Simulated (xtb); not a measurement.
# C2H5AlBrN (SMILES C#[N+][AlH-]([CH3])[Br]) at GFN2-xTB, part 2 of 2

xtb 6.7.1.

### 3 The doublet cation at the same level

File geom.xyz:

```xyz
10

C     -1.377240     1.642930     1.557010
N     -0.767240     0.922660     0.916000
Al     0.437870     0.332290    -0.613070
C      0.734320    -1.618540    -0.416730
Br    -0.965250     1.110020    -2.239350
H     -1.954870     2.304490     2.148920
H      1.479430     1.409310    -0.228190
H      1.733510    -1.835650    -0.023400
H      0.027420    -2.105920     0.266620
H      0.652050    -2.161600    -1.367800
```

Run with:

```bash
$ xtb geom.xyz --chrg 1 -u 1 --grad --gfn 2 --parallel 1 | tee run.log
```

The program printed:

```text
* xtb version 6.7.1
   ID    Z sym.   atoms
    1    6 C      1, 4
    2    7 N      2
    3   13 Al     3
    4   35 Br     5
    5    1 H      6-10

           -------------------------------------------------
          |                Calculation Setup                |
           -------------------------------------------------

          program call               : xtb geom.xyz --chrg 1 -u 1 --grad --gfn 2 --parallel 1
          coordinate file            : geom.xyz
          omp threads                :                     1

           -------------------------------------------------
          |                 G F N 2 - x T B                 |
           -------------------------------------------------

      * Hamiltonian:
        H0-scaling (s, p, d)           1.850000    2.230000    2.230000
        zeta-weighting                 0.500000
      * Dispersion:
        s8                             2.700000
        a1                             0.520000
        a2                             5.000000
        s9                             5.000000
      * Repulsion:
        kExp                           1.500000    1.000000
        rExp                           1.000000
      * Coulomb:
        alpha                          2.000000
        third order                    shell-resolved
        anisotropic                    true
        a3                             3.000000
        a5                             4.000000
        cn-shift                       1.200000
        cn-exp                         4.000000
        max-rad                        5.000000

          ...................................................
          :                      SETUP                      :
          :.................................................:
          :  # basis functions                  37          :
          :  # atomic orbitals                  35          :
          :  # shells                           17          :
          :  # electrons                        27          :
          :  max. iterations                   250          :
          :  Hamiltonian                  GFN2-xTB          :
          :  restarted?                      false          :
          :  GBSA solvation                  false          :
          :  PC potential                    false          :
          :  electronic temp.          300.0000000     K    :
          :  accuracy                    1.0000000          :
          :  -> integral cutoff          0.2500000E+02      :
          :  -> integral neglect         0.1000000E-07      :
          :  -> SCF convergence          0.1000000E-05 Eh   :
          :  -> wf. convergence          0.1000000E-03 e    :
          :  Broyden damping             0.4000000          :
          :  net charge                          1          :
          :  unpaired electrons                  1          :
          ...................................................

 iter      E             dE          RMSdq      gap      omega  full diag
   1    -14.5193846 -0.145194E+02  0.103E+01    5.52       0.0  T
   2    -14.4404209  0.789637E-01  0.863E+00    3.83       1.0  T
   3    -14.5790248 -0.138604E+00  0.797E+00    3.14       1.0  T
   4    -14.6161496 -0.371247E-01  0.408E+00    3.03       1.0  T
   5    -14.5546968  0.614528E-01  0.488E+00    3.14       1.0  T
   6    -14.6154868 -0.607900E-01  0.250E+00    2.93       1.0  T
   7    -14.5415713  0.739154E-01  0.403E+00    3.07       1.0  T
   8    -14.6305899 -0.890185E-01  0.116E+00    3.13       1.0  T
   9    -14.6328067 -0.221685E-02  0.134E+00    3.14       1.0  T
  10    -14.6083221  0.244846E-01  0.229E+00    3.20       1.0  T
  11    -14.6383118 -0.299897E-01  0.354E-01    3.18       1.0  T
  12    -14.6383240 -0.121769E-04  0.238E-01    3.21       1.0  T
  13    -14.6372413  0.108276E-02  0.529E-01    3.20       1.0  T
  14    -14.6383208 -0.107950E-02  0.202E-01    3.20       1.0  T
  15    -14.6383035  0.172841E-04  0.145E-01    3.20       1.0  T
  16    -14.6382269  0.766037E-04  0.198E-01    3.20       1.0  T
  17    -14.6384058 -0.178925E-03  0.289E-02    3.20       1.1  T
  18    -14.6383976  0.817681E-05  0.412E-02    3.20       1.0  T
  19    -14.6383964  0.120420E-05  0.443E-02    3.20       1.0  T
  20    -14.6384005 -0.409189E-05  0.353E-02    3.20       1.0  T
  21    -14.6384068 -0.630352E-05  0.106E-02    3.20       3.0  T
  22    -14.6384071 -0.282109E-06  0.446E-03    3.20       7.1  T
  23    -14.6384071 -0.276234E-07  0.716E-04    3.20      44.2  T
  24    -14.6384071  0.620166E-08  0.121E-03    3.20      26.1  T
  25    -14.6384071  0.786957E-08  0.190E-03    3.20      16.7  T
  26    -14.6384071 -0.141013E-07  0.550E-04    3.20      57.5  T

   *** convergence criteria satisfied after 26 iterations ***

         #    Occupation            Energy/Eh            Energy/eV
      -------------------------------------------------------------
         1        2.0000           -0.9897517             -26.9325
       ...           ...                  ...                  ...
         8        2.0000           -0.6667145             -18.1422
         9        2.0000           -0.6627364             -18.0340
        10        2.0000           -0.6613756             -17.9969
        11        1.9524           -0.5993818             -16.3100
        12        1.9124           -0.5987612             -16.2931
        13        1.8955           -0.5985760             -16.2881
        14        1.2396           -0.5954375             -16.2027 (HOMO)
        15                         -0.4779302             -13.0051 (LUMO)
        16                         -0.4736706             -12.8892
        17                         -0.3692589             -10.0480
        18                         -0.3192277              -8.6866
        19                         -0.2928114              -7.9678
       ...                                ...                  ...
        35                          1.3205815              35.9349
      -------------------------------------------------------------
                  HL-Gap            0.1175073 Eh            3.1975 eV
             Fermi-level           -0.5666093 Eh          -15.4182 eV

 SCC (total)                   0 d,  0 h,  0 min,  0.011 sec
 SCC setup                      ...        0 min,  0.000 sec (  0.697%)
 Dispersion                     ...        0 min,  0.000 sec (  0.419%)
 classical contributions        ...        0 min,  0.000 sec (  0.152%)
 integral evaluation            ...        0 min,  0.001 sec (  9.498%)
 iterations                     ...        0 min,  0.008 sec ( 70.781%)
 molecular gradient             ...        0 min,  0.002 sec ( 17.406%)
 printout                       ...        0 min,  0.000 sec (  0.966%)

         :::::::::::::::::::::::::::::::::::::::::::::::::::::
         ::                     SUMMARY                     ::
         :::::::::::::::::::::::::::::::::::::::::::::::::::::
         :: total energy             -14.435575500510 Eh    ::
         :: gradient norm              0.032006769834 Eh/a0 ::
         :: HOMO-LUMO gap              3.197537493146 eV    ::
         ::.................................................::
         :: SCC energy               -14.638394064251 Eh    ::
         :: -> isotropic ES            0.124066490076 Eh    ::
         :: -> anisotropic ES         -0.015696494814 Eh    ::
         :: -> anisotropic XC          0.020755440804 Eh    ::
         :: -> dispersion             -0.005142205763 Eh    ::
         :: repulsion energy           0.202818563741 Eh    ::
         :: add. restraining           0.000000000000 Eh    ::
         :: total charge               1.000000000653 e     ::
         :::::::::::::::::::::::::::::::::::::::::::::::::::::

           -------------------------------------------------
          |                Property Printout                |
           -------------------------------------------------

    * Orbital Energies and Occupations

         #    Occupation            Energy/Eh            Energy/eV
      -------------------------------------------------------------
         1        2.0000           -0.9897517             -26.9325
         2        2.0000           -0.8941577             -24.3313
         3        2.0000           -0.7902008             -21.5025
         4        2.0000           -0.7806546             -21.2427
         5        2.0000           -0.7472863             -20.3347
         6        2.0000           -0.7448069             -20.2672
         7        2.0000           -0.7228278             -19.6691
         8        2.0000           -0.6667145             -18.1422
         9        2.0000           -0.6627364             -18.0340
        10        2.0000           -0.6613756             -17.9969
        11        1.9524           -0.5993818             -16.3100
        12        1.9124           -0.5987612             -16.2931
        13        1.8955           -0.5985760             -16.2881
        14        1.2396           -0.5954375             -16.2027 (HOMO)
        15                         -0.4779302             -13.0051 (LUMO)
        16                         -0.4736706             -12.8892
        17                         -0.3692589             -10.0480
        18                         -0.3192277              -8.6866
        19                         -0.2928114              -7.9678
        20                         -0.2451487              -6.6708
        21                         -0.2298909              -6.2556
        22                         -0.1851251              -5.0375
        23                         -0.1306547              -3.5553
        24                         -0.1188449              -3.2339
        25                         -0.0970198              -2.6400
       ...                                ...                  ...
        35                          1.3205815              35.9349
      -------------------------------------------------------------
                  HL-Gap            0.1175073 Eh            3.1975 eV
             Fermi-level           -0.5666093 Eh          -15.4182 eV

     #   Z          covCN         q      C6AA      α(0)
     1   6 C        1.842     0.137    27.804     8.518
     2   7 N        1.669    -0.011    22.009     6.927
     3  13 Al       3.273     0.375    93.213    19.674
     4   6 C        3.608    -0.161    24.222     7.109
     5  35 Br       0.793    -0.035   185.575    21.963
     6   1 H        0.927     0.215     1.027     1.585
     7   1 H        0.881     0.034     2.544     2.497
     8   1 H        0.924     0.145     1.423     1.866
     9   1 H        0.924     0.147     1.409     1.856
    10   1 H        0.924     0.153     1.370     1.830

 Mol. C6AA /au·bohr⁶  :       1931.007414
 Mol. C8AA /au·bohr⁸  :      88866.582757
 Mol. α(0) /au        :         73.825628

Wiberg/Mayer (AO) data.
largest (>0.10) Wiberg bond orders for each atom

 ---------------------------------------------------------------------------
     #   Z sym  total        # sym  WBO       # sym  WBO       # sym  WBO
 ---------------------------------------------------------------------------
     1   6 C    3.862 --     2 N    2.854     6 H    0.916
     2   7 N    3.464 --     1 C    2.854     3 Al   0.549
     3  13 Al   3.540 --     5 Br   1.097     4 C    0.890     7 H    0.709
                             2 N    0.549
     4   6 C    3.687 --     9 H    0.892     3 Al   0.890     8 H    0.890
                            10 H    0.886
     5  35 Br   1.230 --     3 Al   1.097
     6   1 H    0.953 --     1 C    0.916
     7   1 H    0.853 --     3 Al   0.709
     8   1 H    0.971 --     4 C    0.890
     9   1 H    0.974 --     4 C    0.892
    10   1 H    0.972 --     4 C    0.886
 ---------------------------------------------------------------------------

Topologies differ in total number of bonds
Writing topology from bond orders to xtbtopo.mol

molecular dipole:
                 x           y           z       tot (Debye)
 q only:       -0.215       0.366       0.753
   full:       -0.009       0.371       1.150       3.072
molecular quadrupole (traceless):
                xx          xy          yy          xz          yz          zz
 q only:       -2.411      -8.585       5.102      -7.866       8.960      -2.691
  q+dip:       -3.210      -9.704       7.952     -12.581      12.959      -4.741
   full:       -2.302      -9.241       5.423     -12.714      11.790      -3.121

           -------------------------------------------------
          | TOTAL ENERGY              -14.435575500510 Eh   |
          | GRADIENT NORM               0.032006769834 Eh/α |
          | HOMO-LUMO GAP               3.197537493146 eV   |
           -------------------------------------------------

------------------------------------------------------------------------
------------------------------------------------------------------------
 total:
 * wall-time:     0 d,  0 h,  0 min,  0.019 sec
 *  cpu-time:     0 d,  0 h,  0 min,  0.019 sec
 * ratio c/w:     1.000 speedup
 SCF:
 * wall-time:     0 d,  0 h,  0 min,  0.011 sec
 *  cpu-time:     0 d,  0 h,  0 min,  0.011 sec
 * ratio c/w:     1.000 speedup
```

Standard error:

```text
normal termination of xtb
```

Run time: 0.042 s. Hardware: 1 thread of Intel Xeon Platinum 8375C at 2.90GHz (Ice Lake), shared host.

### 4 Results

The summary covers parts 1 to 2.

At GFN2-xTB:

| quantity | value |
| --- | --- |
| singlet C2H5AlBrN: total energy | -14.92441 Eh |
| singlet C2H5AlBrN: dipole moment | 6.89 D |
| singlet C2H5AlBrN: HOMO energy | -10.28 eV |
| singlet C2H5AlBrN: LUMO energy | -8.52 eV |
| singlet C2H5AlBrN: HOMO–LUMO gap | 1.76 eV |
| singlet C2H5AlBrN: dispersion energy | -16.58 kJ/mol |
| singlet C2H5AlBrN: largest force on an atom | 0.033 eV/Å |
| singlet C2H5AlBrN: mean polarisability (D4 model) | 79.1 bohr³ |
| doublet cation: total energy | -14.43558 Eh |
| doublet cation: HOMO energy (partly filled) | -16.20 eV |
| doublet cation: LUMO energy | -13.01 eV |
| doublet cation: dispersion energy | -13.50 kJ/mol |
| doublet cation: largest force on an atom | 1.239 eV/Å |
| doublet cation: mean polarisability (D4 model) | 73.8 bohr³ |
| vertical ionisation energy (to the doublet cation) | 13.302 eV |

In words: Removing an electron at fixed nuclei costs 13.30 eV (307 kcal/mol). xTB total energies overstate such differences by several eV unless an empirical shift is taken off; none is applied here. Mulliken charges (singlet C2H5AlBrN) run from -0.27 on Br5 to +0.31 on Al3. Mulliken charges (doublet cation) run from -0.16 on C4 to +0.38 on Al3.
